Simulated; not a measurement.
This script for a search for lower mean-field states of CH4FGe, SMILES [CH2][GeH2][F] with the DFT code, driven from Python holds a mistake.

`run_states.py`
```python
"""Does a wider search find a lower mean-field state of CH4FGe?"""

import dft as az
import numpy as np

geometry_ang = [
    ("C", [-0.8008, 0.3904, -0.8024]),
    ("Ge", [0.6211, -0.0503, 0.3577]),
    ("F", [0.1415, -1.4464, 1.3035]),
    ("H", [-1.0056, -0.4053, -1.4905]),
    ("H", [-1.7412, 0.6692, -0.2208]),
    ("H", [0.9459, 1.1575, 1.2981]),
    ("H", [1.9004, -0.3831, -0.4913]),
]
molecule = az.Crystal.molecule()
for symbol, xyz in geometry_ang:
    molecule = molecule.atom(symbol, xyz)
symbols = [site.symbol for site in molecule.cartesian_sites]

start = np.array([site.position_ang for site in molecule.cartesian_sites])
for factor in [1.0, 1.3]:
    xyz = (start - start.mean(axis=0)) * factor
    scaled = az.Crystal.molecule()
    for symbol, place in zip(symbols, xyz):
        scaled = scaled.atom(symbol, place.tolist())
    model = scaled.calculation().basis(gaussian="def2-SVP").functional("hf").spin("collinear", total=1)
    for search in ("off", "standard"):
        try:
            summary = model.scf(lower_state_search=search).report
        except az.DftError as error:
            print(f"x{factor} search {search}: {type(error).__name__}")
            continue
        state = summary["mean_field"]["state"]
        print(f"all distances x{factor}, search {search:8s} E = {summary['free_energy_ev']:.5f} eV  <S^2> = {abs(state['spin_squared']):.3f}  other states met: {len(summary['mean_field']['others'])}")
```

```console
$ python run_states.py
Traceback (most recent call last):
  File "run_states.py", line 29, in <module>
    summary = model.scf(lower_state_search=search).report
              ^^^^^^^^^^^^^^^^^^^^^^^^^^^^^^^^^^^^^^^^^^^
AttributeError: 'Calculation' object has no attribute 'report'
$ echo $?
1
```

What is wrong, and how is it mended?

The fault: the calculation is never run. The correction:

```diff
--- before
+++ after
@@ -28,3 +28,3 @@
         try:
-            summary = model.scf(lower_state_search=search).report
+            summary = model.scf(lower_state_search=search).run().report
         except az.DftError as error:
```

After the fix:

Running `python run_states.py` prints:
```text
all distances x1.0, search off      E = -60262.33750 eV  <S^2> = 0.759  other states met: 0
all distances x1.0, search standard E = -60262.33750 eV  <S^2> = 0.759  other states met: 0
all distances x1.3, search off      E = -60253.76093 eV  <S^2> = 1.130  other states met: 0
all distances x1.3, search standard E = -60253.76093 eV  <S^2> = 1.130  other states met: 2
```

Reading the output:
- Total energies depend on the basis set; only differences at equal settings carry meaning.
- The count of other states can hold repeated and symmetry-equivalent ends of the search; scaling all distances is a test, and for more than two atoms no physical path.
- The geometry comes from a force field and isn't relaxed at this level.
- The species is open-shell (spin multiplicity 2).
- The expectation value of S² is noticeably off S(S+1) in at least one run, so that state is spin-contaminated.
- Wall time of the script: 30 s on 1 thread of Arm Neoverse N1, with other jobs on the host, peak memory 0.27 GiB.
